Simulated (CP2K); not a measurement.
# PM3 run of Si2N2H6F2 (SMILES N[SiH2][Si](N)(F)F)

What is the energy change on altering one bond length of Si2N2H6F2 at PM3? 

The calculation is run with CP2K 2026.2.

2 further runs of the same task are left out: 2 that didn't finish.

## (1) The structure to begin with

Si2N2H6F2 has 12 atoms, charge 0, and is taken as a singlet. As SMILES, `N[SiH2][Si](N)(F)F`. Geometry: a rough force-field guess. This is one conformer, not always the lowest.

Bond lengths: N1–Si2 1.773 Å, Si2–Si3 2.415 Å, Si3–N4 1.635 Å, Si3–F5 1.628 Å, Si3–F6 1.590 Å, N1–H7 0.989 Å, N1–H8 0.988 Å, Si2–H9 1.498 Å, Si2–H10 1.498 Å, N4–H11 1.066 Å, N4–H12 0.983 Å. Some angles: N1–Si2–Si3 115.2°, Si2–Si3–N4 111.8°, Si2–Si3–F5 109.5°, Si2–Si3–F6 112.3°, N4–Si3–F5 102.6°, N4–Si3–F6 110.0°, F5–Si3–F6 110.1°, N1–Si2–H9 105.0°, N1–Si2–H10 105.6°, Si3–Si2–H9 112.4°.

## (2) Energy and gradient at PM3

molecule.pdb reads:

```
HETATM    1 N    MOL A   1       1.286  -0.856   1.734  1.00  0.00           N
HETATM    2 Si   MOL A   1       0.691   0.689   1.100  1.00  0.00          SI
HETATM    3 Si   MOL A   1      -0.481   0.554  -1.007  1.00  0.00          SI
HETATM    4 N    MOL A   1      -1.441  -0.767  -1.084  1.00  0.00           N
HETATM    5 F    MOL A   1       0.587   0.289  -2.207  1.00  0.00           F
HETATM    6 F    MOL A   1      -1.330   1.863  -1.311  1.00  0.00           F
HETATM    7 H    MOL A   1       1.903  -1.248   1.068  1.00  0.00           H
HETATM    8 H    MOL A   1       0.483  -1.426   1.809  1.00  0.00           H
HETATM    9 H    MOL A   1       1.901   1.569   1.025  1.00  0.00           H
HETATM   10 H    MOL A   1      -0.211   1.240   2.161  1.00  0.00           H
HETATM   11 H    MOL A   1      -2.296  -0.476  -1.650  1.00  0.00           H
HETATM   12 H    MOL A   1      -1.016  -1.486  -1.603  1.00  0.00           H
END
```

qs.inp reads:

```
&FORCE_EVAL
 METHOD QUICKSTEP
 &DFT
  &QS
   METHOD PM3
   EPS_DEFAULT 1.0E-10
   &SE
    &COULOMB
     CUTOFF [angstrom] 50
     RC_RANGE [angstrom] 0
    &END COULOMB
    &EXCHANGE
     CUTOFF [angstrom] 50
     RC_RANGE [angstrom] 0
    &END EXCHANGE
   &END SE
  &END QS
  &POISSON
   PERIODIC NONE
   POISSON_SOLVER ANALYTIC
  &END POISSON
  &SCF
   SCF_GUESS ATOMIC
   EPS_SCF 1.0E-06
   MAX_SCF 40
   &OT
    MINIMIZER DIIS
    PRECONDITIONER FULL_SINGLE_INVERSE
   &END OT
   &OUTER_SCF
    EPS_SCF 1.0E-06
    MAX_SCF 10
   &END OUTER_SCF
  &END SCF
  &PRINT
   &MOMENTS
    PERIODIC F
    REFERENCE COM
    MAX_MOMENT 1
   &END MOMENTS
   &MO_CUBES
    NLUMO 1
    NHOMO -1
    WRITE_CUBE F
   &END MO_CUBES
   &HIRSHFELD OFF
   &END HIRSHFELD
  &END PRINT
 &END DFT
 &SUBSYS
  &CELL
   ABC 14.2 13.3 14.4
   PERIODIC NONE
  &END CELL
  &TOPOLOGY
   COORD_FILE_NAME molecule.pdb
   COORD_FILE_FORMAT PDB
   CONN_FILE_FORMAT OFF
   &CENTER_COORDINATES
   &END CENTER_COORDINATES
  &END TOPOLOGY
 &END SUBSYS
 &PRINT
  &FORCES ON
  &END FORCES
 &END PRINT
&END FORCE_EVAL
&GLOBAL
 PROJECT qs
 RUN_TYPE ENERGY_FORCE
 PRINT_LEVEL MEDIUM
&END GLOBAL
```

On the command line:

```bash
$ OMP_NUM_THREADS=1 cp2k.psmp -i qs.inp -o qs.out
```

The program printed:

```text
CP2K| version string:                                       CP2K version 2026.2
[...]
 GLOBAL| Method name                                                        CP2K
[...]
 GLOBAL| Run type                                                   ENERGY_FORCE
[...]
                             - Atoms:                                         12
[...]
                             - Spherical basis functions:                     30
[...]
 Number of electrons:                                                         38
[...]
     1 OT DIIS     0.80E-01    0.0     0.29649448       -46.7613545344 -4.68E+01
[...]
    17 OT DIIS     0.80E-01    0.0     0.00000089       -53.1776675300 -1.81E-10
  *** SCF run converged in    17 steps ***
  Core-core repulsion energy [eV]:                           2800.05660576996479
  Core Hamiltonian energy [eV]:                             -2421.36100161063951
  Two-electron integral energy [eV]:                        -3651.46705582923141
  Electronic energy [eV]:                                   -4247.09452952525589
  Total energy [eV]:                                        -1447.03792375528997
  Atomic reference energy [eV]:                              1438.67343356264359
  Heat of formation [kcal/mol]:                              -192.88974145959065
[...]
 SE_DIPOLE| Moment [Debye]          0.68074713       1.21952361       0.87481903
 SE_DIPOLE| Derivative [a.u.]       0.00000000       0.00000000       0.00000000
 *** WARNING in qs_scf_post_se.F:140 :: Printing of MO cube files not ***
 *** implemented for Semi-Empirical method.                           ***
 ENERGY| Total FORCE_EVAL ( QS ) energy [hartree]            -53.177667530117645
 FORCES| Atomic forces [hartree/bohr]
 FORCES|   Atom     x               y               z               |f|
 FORCES|      1 -4.99033190E-03  2.50721941E-04 -7.31036175E-03   8.85481016E-03
 FORCES|      2  7.91609665E-03  1.95038964E-02  1.64210735E-02   2.66967828E-02
 FORCES|      3  7.48878911E-02  7.43856596E-02 -1.87467878E-03   1.05569584E-01
 FORCES|      4 -9.88393989E-02 -5.26316137E-02 -3.24066724E-02   1.16574036E-01
 FORCES|      5 -4.64998673E-03  1.43472384E-02  5.19747890E-03   1.59524109E-02
 FORCES|      6  1.14328711E-03  6.54446380E-03 -5.40901099E-03   8.56705969E-03
 FORCES|      7  1.01548935E-02 -1.01981831E-02  5.63217085E-05   1.43919412E-02
 FORCES|      8 -3.12816325E-03 -1.58230843E-02  8.41110089E-03   1.81907125E-02
 FORCES|      9 -2.44608382E-03  3.43538869E-03 -3.40862836E-03   5.42254266E-03
 FORCES|     10 -1.91512437E-03  2.66460487E-03 -2.74813065E-03   4.28019188E-03
 FORCES|     11  2.00277246E-02 -1.98907105E-02  2.46293840E-02   3.74614024E-02
 FORCES|     12  1.83919604E-03 -2.25883820E-02 -1.55787607E-03   2.27166156E-02
 FORCES| Sum     2.84494650E-16 -6.66133815E-16  9.36750677E-17
[...]
```

Run time: 1.2 s. Hardware: 1 thread of AMD EPYC 9R45 (Zen 5), shared host; peak memory 0.19 GiB.

## (3) The distorted shape

molecule.pdb reads:

```
HETATM    1 N    MOL A   1       2.458  -0.720   3.841  1.00  0.00           N
HETATM    2 Si   MOL A   1       1.862   0.825   3.206  1.00  0.00          SI
HETATM    3 Si   MOL A   1      -0.481   0.554  -1.007  1.00  0.00          SI
HETATM    4 N    MOL A   1      -1.441  -0.767  -1.084  1.00  0.00           N
HETATM    5 F    MOL A   1       0.587   0.289  -2.207  1.00  0.00           F
HETATM    6 F    MOL A   1      -1.330   1.863  -1.311  1.00  0.00           F
HETATM    7 H    MOL A   1       3.075  -1.112   3.174  1.00  0.00           H
HETATM    8 H    MOL A   1       1.654  -1.290   3.916  1.00  0.00           H
HETATM    9 H    MOL A   1       3.073   1.704   3.132  1.00  0.00           H
HETATM   10 H    MOL A   1       0.960   1.376   4.268  1.00  0.00           H
HETATM   11 H    MOL A   1      -2.296  -0.476  -1.650  1.00  0.00           H
HETATM   12 H    MOL A   1      -1.016  -1.486  -1.603  1.00  0.00           H
END
```

run.inp reads:

```
&GLOBAL
    PROJECT_NAME run
    RUN_TYPE ENERGY_FORCE
    PRINT_LEVEL MEDIUM
&END GLOBAL
&FORCE_EVAL
    METHOD Quickstep
    &DFT
        # Quickstep
        &QS
            METHOD PM3
            EPS_DEFAULT 1.0E-10
            &SE
                &COULOMB
                    CUTOFF [angstrom] 50
                    RC_RANGE [angstrom] 0
                &END COULOMB
                &EXCHANGE
                    CUTOFF [angstrom] 50
                    RC_RANGE [angstrom] 0
                &END EXCHANGE
            &END SE
        &END QS
        &POISSON
            PERIODIC NONE
            POISSON_SOLVER ANALYTIC
        &END POISSON
        # SCF settings
        &SCF
            SCF_GUESS ATOMIC
            EPS_SCF 1.0E-06
            MAX_SCF 40
            &OT
                MINIMIZER DIIS
                PRECONDITIONER FULL_SINGLE_INVERSE
            &END OT
            &OUTER_SCF
                EPS_SCF 1.0E-06
                MAX_SCF 10
            &END OUTER_SCF
        &END SCF
        &PRINT
            &MOMENTS
                PERIODIC F
                REFERENCE COM
                MAX_MOMENT 1
            &END MOMENTS
            &MO_CUBES
                NLUMO 1
                NHOMO -1
                WRITE_CUBE F
            &END MO_CUBES
            &HIRSHFELD OFF
            &END HIRSHFELD
        &END PRINT
    &END DFT
    &SUBSYS
        &CELL
            ABC 15.4 13.3 16.5
            PERIODIC NONE
        &END CELL
        &TOPOLOGY
            COORD_FILE_NAME molecule.pdb
            COORD_FILE_FORMAT PDB
            CONN_FILE_FORMAT OFF
            &CENTER_COORDINATES
            &END CENTER_COORDINATES
        &END TOPOLOGY
    &END SUBSYS
    &PRINT
        &FORCES ON
        &END FORCES
    &END PRINT
&END FORCE_EVAL
```

On the command line:

```bash
$ OMP_NUM_THREADS=1 cp2k.psmp -i run.inp -o run.out
```

The program printed (excerpt; [...] marks lines left out):

```text
CP2K| version string:                                       CP2K version 2026.2
[...]
 GLOBAL| Method name                                                        CP2K
[...]
 GLOBAL| Run type                                                   ENERGY_FORCE
[...]
                             - Atoms:                                         12
[...]
                             - Spherical basis functions:                     30
[...]
 Number of electrons:                                                         38
[...]
     1 OT DIIS     0.80E-01    0.0     0.29952428       -46.5404986985 -4.65E+01
[...]
    14 OT DIIS     0.80E-01    0.0     0.00000081       -53.0319942275 -1.81E-10
  *** SCF run converged in    14 steps ***
  Core-core repulsion energy [eV]:                           2431.17204334207463
  Core Hamiltonian energy [eV]:                             -2416.20878975450569
  Two-electron integral energy [eV]:                        -2916.07441037980016
  Electronic energy [eV]:                                   -3874.24599494440599
  Total energy [eV]:                                        -1443.07395160233136
  Atomic reference energy [eV]:                              1438.67343356264359
  Heat of formation [kcal/mol]:                              -101.47836477946500
[...]
 SE_DIPOLE| Moment [Debye]          0.39823212       1.91035657       0.39684814
 SE_DIPOLE| Derivative [a.u.]       0.00000000       0.00000000       0.00000000
 *** WARNING in qs_scf_post_se.F:140 :: Printing of MO cube files not ***
 *** implemented for Semi-Empirical method.                           ***
 ENERGY| Total FORCE_EVAL ( QS ) energy [hartree]            -53.031994227511007
[...]
```

Wall time 1.2 s (1 thread of AMD EPYC 9R45 (Zen 5), shared host); peak memory 0.19 GiB.

## (4) Results

At PM3:

| quantity | value |
| --- | --- |
| first shape: total energy | -53.17767 Eh |
| first shape: dipole moment | 1.65 D |
| first shape: heat of formation at this unrelaxed shape | -192.9 kcal/mol |
| first shape: largest force on an atom | 5.994 eV/Å |
| distorted shape: total energy | -53.03199 Eh |
| distorted shape: dipole moment | 1.99 D |
| distorted shape: heat of formation at this unrelaxed shape | -101.5 kcal/mol |
| distorted shape: largest force on an atom | 5.353 eV/Å |
| energy change with the Si2–Si3 bond stretched from 2.415 to 4.828 Å | 3.964 eV |

In words: One bond (distorted shape) is far stretched, which a spin-restricted single reference describes badly. With the Si2–Si3 bond stretched from 2.415 to 4.828 Å the energy rises by 3.96 eV (382 kJ/mol). The first shape isn't relaxed at this level, so the change isn't measured from a minimum. A restricted reference can't describe the breaking bond well at this length. The largest force (first shape) is 5.99 eV/Å: the shape isn't a stationary point for this species at this level.
